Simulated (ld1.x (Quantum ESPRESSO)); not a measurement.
**Pseudopotential generation for Tm: TM, PBEsol**

Do these settings give a usable potential? It is generated, then checked for transferability, scattering, ghosts and hardness.

Method: ld1.x (Quantum ESPRESSO) 7.5, PBEsol, scalar-relativistic.

## (1) The design

The settings as typed:

```json
{
 "element": "thulium (Tm, Z = 69)",
 "type": "norm-conserving Troullier–Martins (Kleinman–Bylander form)",
 "frozen core": "[Xe]",
 "valence charge": "15",
 "reference configuration": "4f13 5d0 6s2 6p0",
 "partial waves": "6s (bound): rc 3.10 bohr; 6p (bound, empty): rc 4.20 bohr; 4f (bound): rc 1.15 bohr; 5d (bound, empty): rc 2.20 bohr",
 "local potential": "the d channel",
 "core correction": "a·sin(br)/r model core inside 1.20 bohr"
}
```

The nodes and maxima of the atom's own shells, from an earlier all-electron run, set the scale for the radii.

All-electron outer shells of the reference configuration (PBEsol, scalar-relativistic, ld1.x):

```json
{"shell": "5s", "level (eV)": "-53.42", "outermost node (bohr)": "0.59", "outermost maximum (bohr)": "1.10"}
{"shell": "5p", "level (eV)": "-26.94", "outermost node (bohr)": "0.64", "outermost maximum (bohr)": "1.26"}
{"shell": "6s", "level (eV)": "-3.89", "outermost node (bohr)": "1.49", "outermost maximum (bohr)": "3.33"}
{"shell": "4f", "level (eV)": "-3.14", "outermost node (bohr)": "–", "outermost maximum (bohr)": "0.50"}
{"shell": "6p", "level (eV)": "-1.10", "outermost node (bohr)": "1.84", "outermost maximum (bohr)": "4.67"}
{"shell": "5d", "level (eV)": "-0.80", "outermost node (bohr)": "0.72", "outermost maximum (bohr)": "2.10"}
```

## (2) The generation run

The input, Tm.in:

```
 &input
   title='Tm', zed=69., rel=1, dft='PBESOL', iswitch=3,
   config='[Xe] 4f13 5d0 6s2 6p0',
   nld=4, rlderiv=4.55, eminld=-2.0, emaxld=5.0, deld=0.02
 /
 &inputp
   pseudotype=2, tm=.true., lloc=2,
   nlcc=.true., rcore=1.20,
   file_pseudopw='Tm.UPF', file_wfcaegen='ae.wfc', file_wfcncgen='nc.wfc', file_beta='beta', file_chi='chi'
 /
4
6S  1  0   2.00   0.00  3.10  3.10  0.0
6P  2  1   0.00   0.00  4.20  4.20  0.0
4F  4  3  13.00   0.00  1.15  1.15  0.0
5D  3  2   0.00   0.00  2.20  2.20  0.0
 &test
   configts(1)='4f13 5d0 6s2 6p0'
 /
```

Started as:

```bash
ld1.x < Tm.in > Tm.out
```

Output in Tm.out (without the banner and most projector matrices):

```text
     Program LD1 v.7.5
     --------------------------- All-electron run ----------------------------

     Tm
     scalar relativistic calculation

     atomic number is 69.00
     dft =PBESOL   lsd =0 sic =0 latt =0  beta=0.20 tr2=1.0E-14
     Exchange-correlation= PBESOL
                           (   1   4  10   8   0   0   0)
     mesh =1269 r(mesh) = 101.07810 a.u. xmin = -7.00 dx = 0.01250
     1 Ry =  13.60569312 eV, c = 137.03599908

     n l     nl                  e(Ry)          e(Ha)          e(eV)
     1 0     1S 1( 2.00)     -4356.1639     -2178.0819    -59268.6290
     2 0     2S 1( 2.00)      -734.9716      -367.4858     -9999.7985
     2 1     2P 1( 6.00)      -648.9680      -324.4840     -8829.6601
     3 0     3S 1( 2.00)      -165.1639       -82.5819     -2247.1691
     3 1     3P 1( 6.00)      -139.1267       -69.5634     -1892.9157
     4 0     4S 1( 2.00)       -32.5141       -16.2571      -442.3770
     4 1     4P 1( 6.00)       -23.9586       -11.9793      -325.9733
     3 2     3D 1(10.00)      -106.9820       -53.4910     -1455.5644
     5 0     5S 1( 2.00)        -3.9264        -1.9632       -53.4213
     5 1     5P 1( 6.00)        -1.9798        -0.9899       -26.9362
     4 2     4D 1(10.00)       -12.6034        -6.3017      -171.4787
     4 3     4F 1(13.00)        -0.2306        -0.1153        -3.1375
     5 2     5D 1( 0.00)        -0.0590        -0.0295        -0.8029
     6 0     6S 1( 2.00)        -0.2860        -0.1430        -3.8919
     6 1     6P 1( 0.00)        -0.0808        -0.0404        -1.0987

     final scf error:  2.8E-15 reached in  34 iterations

     Etot =  -27126.386792 Ry,  -13563.193396 Ha, -369073.294224 eV

     Ekin =   29486.387552 Ry,   14743.193776 Ha,  401182.740335 eV
     Encl =  -66686.233853 Ry,  -33343.116926 Ha, -907312.433327 eV
     Eh   =   10635.161712 Ry,    5317.580856 Ha,  144698.746561 eV
     Exc  =    -561.702202 Ry,    -280.851101 Ha,   -7642.347793 eV

     normalization and overlap integrals

     s(1S/1S) =  1.000000  <r> =   0.0200  <r2> =    0.0005  r(max) =   0.0126
     s(2S/2S) =  1.000000  <r> =   0.0849  <r2> =    0.0085  r(max) =   0.0718
     s(2P/2P) =  1.000000  <r> =   0.0754  <r2> =    0.0069  r(max) =   0.0588
     s(3S/3S) =  1.000000  <r> =   0.2210  <r2> =    0.0558  r(max) =   0.2026
     s(3P/3P) =  1.000000  <r> =   0.2204  <r2> =    0.0563  r(max) =   0.2001
     s(4S/4S) =  1.000000  <r> =   0.4979  <r2> =    0.2800  r(max) =   0.4623
     s(4P/4P) =  1.000000  <r> =   0.5286  <r2> =    0.3180  r(max) =   0.4860
     s(3D/3D) =  1.000000  <r> =   0.1999  <r2> =    0.0469  r(max) =   0.1638
     s(5S/5S) =  1.000000  <r> =   1.2301  <r2> =    1.7066  r(max) =   1.0952
     s(5P/5P) =  1.000000  <r> =   1.4734  <r2> =    2.4817  r(max) =   1.2566
     s(4D/4D) =  1.000000  <r> =   0.5718  <r2> =    0.3798  r(max) =   0.4983
     s(4F/4F) =  1.000001  <r> =   0.8111  <r2> =    0.9287  r(max) =   0.4983
     s(5D/5D) =  1.000000  <r> =   3.7196  <r2> =   18.3534  r(max) =   2.0978
     s(6S/6S) =  1.000000  <r> =   3.9540  <r2> =   17.8552  r(max) =   3.3314
     s(6P/6P) =  1.000000  <r> =   5.8078  <r2> =   39.2421  r(max) =   4.6688

     ------------------------ End of All-electron run ------------------------

     --------------------- Generating NC pseudopotential ---------------------

      Generating local pot.: lloc=2, matching radius rcloc =   2.2000

      Computing core charge for nlcc:

       r > 1.21 : true rho core
       r < 1.21 : rho core = a sin(br)/r    a=   8.97  b=   1.88

      Integrated core pseudo-charge :  10.81

      Wfc   6S  rcut= 3.130  Using Troullier-Martins method

      Wfc   6P  rcut= 4.224  Using Troullier-Martins method

      Wfc   4F  rcut= 1.151  Using Troullier-Martins method

     ------------------- End of pseudopotential generation -------------------

     [... the all-electron block is printed once more ...]


     Computing logarithmic derivative in   4.52521
     Computing logarithmic derivative in   4.52521
     Computing the partial wave expansion
     R is outside the sphere for l=    0 j= 0.00
     R is outside the sphere for l=    1 j= 0.00
       no projector for channel:   2
     R is outside the sphere for l=    3 j= 0.00

     ---------------------- Testing the pseudopotential ----------------------

     Tm
     scalar relativistic calculation

     atomic number is 69.00   valence charge is 15.00
     dft =PBESOL   lsd =0 sic =0 latt =0  beta=0.20 tr2=1.0E-14
     mesh =1269 r(mesh) = 101.07810 xmin = -7.00 dx = 0.01250

     n l     nl             e AE (Ry)        e PS (Ry)    De AE-PS (Ry)
     4 3     4F   1(13.00)       -0.23060       -0.23059       -0.00001
     3 2     5D   1( 0.00)       -0.05901       -0.05901       -0.00000
     1 0     6S   1( 2.00)       -0.28605       -0.28605        0.00000
     2 1     6P   1( 0.00)       -0.08075       -0.08075       -0.00000

     eps = 4.8E-15  iter = 16

     Etot =  -27126.386792 Ry,  -13563.193396 Ha, -369073.294224 eV
     Etotps =  -216.094437 Ry,    -108.047219 Ha,   -2940.114595 eV

     Ekin =     472.110619 Ry,     236.055309 Ha,    6423.392200 eV
     Encl =    -464.331470 Ry,    -232.165735 Ha,   -6317.551494 eV
     Ehrt =     205.027338 Ry,     102.513669 Ha,    2789.539041 eV
     Ecxc =     -47.171014 Ry,     -23.585507 Ha,    -641.794339 eV
     (Ecc =     -13.212609 Ry,      -6.606304 Ha,    -179.766700 eV)
     Epseu=    -381.729909 Ry,    -190.864955 Ha,   -5193.700004 eV

     ---------------------- End of pseudopotential test ----------------------
```

Wall time 2.4 s (1 thread of Neoverse-V2, shared host). This counts the later configuration tests of the new file too.

Partial waves on a coarse radial grid (AE all-electron, PS pseudo):

| r (bohr) | 5d AE | 5d PS |
| --- | --- | --- |
| 0.210 | 0.0384 | 0.0045 |
| 0.420 | -0.1890 | 0.0331 |
| 0.630 | -0.0804 | 0.0976 |
| 0.840 | 0.1129 | 0.1913 |
| 1.050 | 0.2723 | 0.2940 |
| 1.260 | 0.3809 | 0.3835 |
| 1.470 | 0.4479 | 0.4474 |
| 1.680 | 0.4853 | 0.4851 |
| 1.890 | 0.5030 | 0.5030 |
| 2.100 | 0.5078 | 0.5078 |
| 2.310 | 0.5048 | 0.5048 |
| 2.520 | 0.4970 | 0.4970 |
| 2.730 | 0.4867 | 0.4867 |
| 2.940 | 0.4749 | 0.4749 |
| 3.150 | 0.4622 | 0.4622 |
| 3.360 | 0.4489 | 0.4489 |
| 3.570 | 0.4351 | 0.4351 |
| 3.780 | 0.4207 | 0.4207 |
| 3.990 | 0.4060 | 0.4060 |
| 4.200 | 0.3909 | 0.3909 |
| 4.410 | 0.3756 | 0.3756 |
| 4.620 | 0.3601 | 0.3601 |
| 4.830 | 0.3446 | 0.3446 |
| 5.040 | 0.3291 | 0.3291 |
| 5.250 | 0.3138 | 0.3138 |
| 5.460 | 0.2988 | 0.2988 |

(Continued in part 2 of 2.)
